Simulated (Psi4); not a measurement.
**C2H2FSi (SMILES C#C[SiH]F) at U-wB97X/def2-SVPD**

Aim: the vertical electron affinity of C2H2FSi at U-wB97X/def2-SVPD, from 2 runs. 

The calculation is run with Psi4 1.11.

## (1) The structure to begin with

C2H2FSi: 6 atoms, total charge 0, spin state doublet. SMILES: `C#C[SiH]F`. The coordinates come from a PBE0-D4/def2-TZVP relaxation.

Bond lengths: C1–C2 1.209 Å, C2–Si3 1.806 Å, Si3–F4 1.599 Å, C1–H5 1.066 Å, Si3–H6 1.485 Å. Angles: C1–C2–Si3 173.2°, C2–Si3–F4 109.8°, C2–C1–H5 179.1°, C2–Si3–H6 111.2°, F4–Si3–H6 108.3°.

## (2) The energy at U-wB97X/def2-SVPD

File job.in:

```
memory 2.2 GB

molecule system {
  0 2
  C      0.118100    -0.680000    -1.605700
  C      0.120400    -0.213700    -0.490100
  Si     0.338300     0.466700     1.168800
  F     -0.478000    -0.412300     2.226800
  H      0.100300    -1.089200    -2.590300
  H     -0.157100     1.864400     1.244300
  symmetry c1
}

set {
  reference            uks
  puream               true
  e_convergence        1e-09
  d_convergence        1e-08
  scf_type             pk
  dft_radial_points    99
  dft_spherical_points 590
  maxiter              100
}

e_tot, wfn = energy('wb97x/def2-SVPD', return_wfn=True)
print_variables()
```

Launch:

```bash
psi4 job.in job.out -n 1
```

job.out:

```text
[...]
  Running in c1 symmetry.
[...]
  Nuclear repulsion =  130.576000701221830
[...]
  Multiplicity = 2
[...]
  Nalpha       = 19
  Nbeta        = 18
[...]
    Number of basis functions: 103
[...]
   @UKS iter   1:  -466.25860396296724   -7.91380e-01   5.17307e-03 ADIIS/DIIS
[...]
   @UKS iter  17:  -466.41779803034910   -1.04023e-11   6.46092e-09 DIIS
[...]
   @S^2 Observed:                7.556722942E-01
[...]
    Orbital Energies [Eh]
    ---------------------
    Alpha Occupied:
       1A    -66.185690     2A    -24.756908     3A    -10.305820
       4A    -10.282485     5A     -5.445251     6A     -3.807166
       7A     -3.805867     8A     -3.802655     9A     -1.305570
      10A     -0.891707    11A     -0.719182    12A     -0.660192
      13A     -0.594078    14A     -0.578294    15A     -0.567523
      16A     -0.490451    17A     -0.431405    18A     -0.417699
      19A     -0.316701
    Alpha Virtual:
      20A      0.043711    21A      0.073141    22A      0.090708
      23A      0.120432    24A      0.123199    25A      0.139711
[...]
  @UKS Final Energy:  -466.41779803034910
   => Energetics <=
    Nuclear Repulsion Energy =            130.5760007012218296
    One-Electron Energy =                -902.5323703896090137
    Two-Electron Energy =                 336.8899352497607538
    DFT Exchange-Correlation Energy =     -31.3513635917226203
    Empirical Dispersion Energy =           0.0000000000000000
    VV10 Nonlocal Energy =                  0.0000000000000000
    Total Energy =                       -466.4177980303491040
  UHF NO Occupations:
  HONO-2 :   17  A 1.9996894
  HONO-1 :   18  A 1.9977114
[...]
 Multipole Moments:
 ------------------------------------------------------------------------------------
     Multipole            Electronic (a.u.)      Nuclear  (a.u.)        Total (a.u.)
 ------------------------------------------------------------------------------------
 L = 1.  Multiply by 2.5417464519 to convert [e a0] to [Debye]
 Dipole X            :         -0.1379657            0.3634083            0.2254426
 Dipole Y            :         -1.0228532            1.1874886            0.1646354
 Dipole Z            :          3.3219012           -3.9704923           -0.6485911
 Magnitude           :                                                    0.7061159
[...]
```

Run time: 29 s. Hardware: 1 thread of AMD EPYC 9R45 (Zen 5), shared host; peak memory 0.98 GiB.

## (3) The singlet anion: energy and forces at wB97X/def2-SVPD

File input.in:

```
memory 2.2 GB

molecule m {
  -1 1
  C      0.22317666    -1.28501376    -3.03433324
  C      0.22752303    -0.40383447    -0.92615477
  Si     0.63929435     0.88193518     2.20871189
  F     -0.90328909    -0.77913408     4.20804213
  H      0.18953953    -2.05828969    -4.89495758
  H     -0.29687597     3.52320539     2.35138622
  units bohr
  symmetry c1
  no_reorient
  no_com
}

set {
  puream true
  e_convergence 1e-09
  d_convergence 1e-08
  scf_type pk
  dft_radial_points 99
  dft_spherical_points 590
}

result, w = gradient('wb97x/def2-SVPD', return_wfn=True)
oeprop(w, 'MULLIKEN_CHARGES', 'MAYER_INDICES', 'QUADRUPOLE')
```

Launch:

```bash
psi4 input.in input.out -n 1
```

input.out, cut to the lines that bear on the results:

```text
[...]
  Running in c1 symmetry.
[...]
  Nuclear repulsion =  130.576000817599237
[...]
  Multiplicity = 1
[...]
  Nalpha       = 19
  Nbeta        = 19
[...]
    Number of basis functions: 103
[...]
   @RKS iter   1:  -466.23674308292641   -7.69518e-01   5.91650e-03 ADIIS/DIIS
[...]
   @RKS iter  15:  -466.45375411534843   -4.26326e-12   3.49016e-09 DIIS
[...]
  @RKS Final Energy:  -466.45375411534843
   => Energetics <=
    Nuclear Repulsion Energy =            130.5760008175992368
    One-Electron Energy =                -910.8929999944633664
    Two-Electron Energy =                 345.3248832739288332
    DFT Exchange-Correlation Energy =     -31.4616382124131668
    Empirical Dispersion Energy =           0.0000000000000000
    VV10 Nonlocal Energy =                  0.0000000000000000
    Total Energy =                       -466.4537541153484312
[...]
  -Total Gradient:
     Atom            X                  Y                   Z
    ------   -----------------  -----------------  -----------------
       1       -0.000500204573     0.012673320797     0.028440696089
       2        0.023595050947    -0.012122607079    -0.011637542721
       3       -0.092013651577    -0.030865196166     0.007104162743
       4        0.048702192332     0.032744587886    -0.036264794758
       5       -0.001509561565     0.002625777741     0.005120830692
       6        0.022006423932    -0.004773551880     0.007264497128
[...]
 Multipole Moments:
 ------------------------------------------------------------------------------------
     Multipole            Electronic (a.u.)      Nuclear  (a.u.)        Total (a.u.)
 ------------------------------------------------------------------------------------
 L = 1.  Multiply by 2.5417464519 to convert [e a0] to [Debye]
 Dipole X            :         -4.3675158            3.4173808           -0.9501350
 Dipole Y            :          2.9329320           -3.3332879           -0.4003559
 Dipole Z            :        -44.4044744           42.4878462           -1.9166282
 Magnitude           :                                                    2.1763513
 L = 2.  Multiply by 1.3450342976 to convert [e a0^2] to [Debye ang]
 Quadrupole XX       :        -44.6399367           13.7986502          -30.8412865
 Quadrupole XY       :        -11.6841929           10.5193937           -1.1647992
[...]
  Mulliken Charges: (a.u.)
   Center  Symbol    Alpha    Beta     Spin     Total
[...]
```

It took 23 s on 1 thread of AMD EPYC 9R45 (Zen 5), shared host; peak memory 0.97 GiB.

## (4) Results

At U-wB97X/def2-SVPD:

```
                                                            quantity          value
                                       doublet C2H2FSi: total energy  -466.41780 Eh
                                      doublet C2H2FSi: dipole moment         1.79 D
                 doublet C2H2FSi: HOMO energy (highest over α and β)       -8.62 eV
                  doublet C2H2FSi: LUMO energy (lowest over α and β)       -1.36 eV
                                               doublet C2H2FSi: ⟨S²⟩          0.756
                                         singlet anion: total energy  -466.45375 Eh
                                          singlet anion: HOMO energy       -1.10 eV
                                          singlet anion: LUMO energy        6.21 eV
singlet anion: HOMO–LUMO gap (to an unbound level, set by the basis)        7.32 eV
                             singlet anion: largest force on an atom     5.004 eV/Å
                   vertical electron affinity (to the singlet anion)       0.978 eV
```

What this shows: At fixed nuclei the extra electron is bound by 0.98 eV (22.6 kcal/mol). With no_com the log's rotational constants are taken about the origin, not the centre of mass, so they aren't the molecule's.
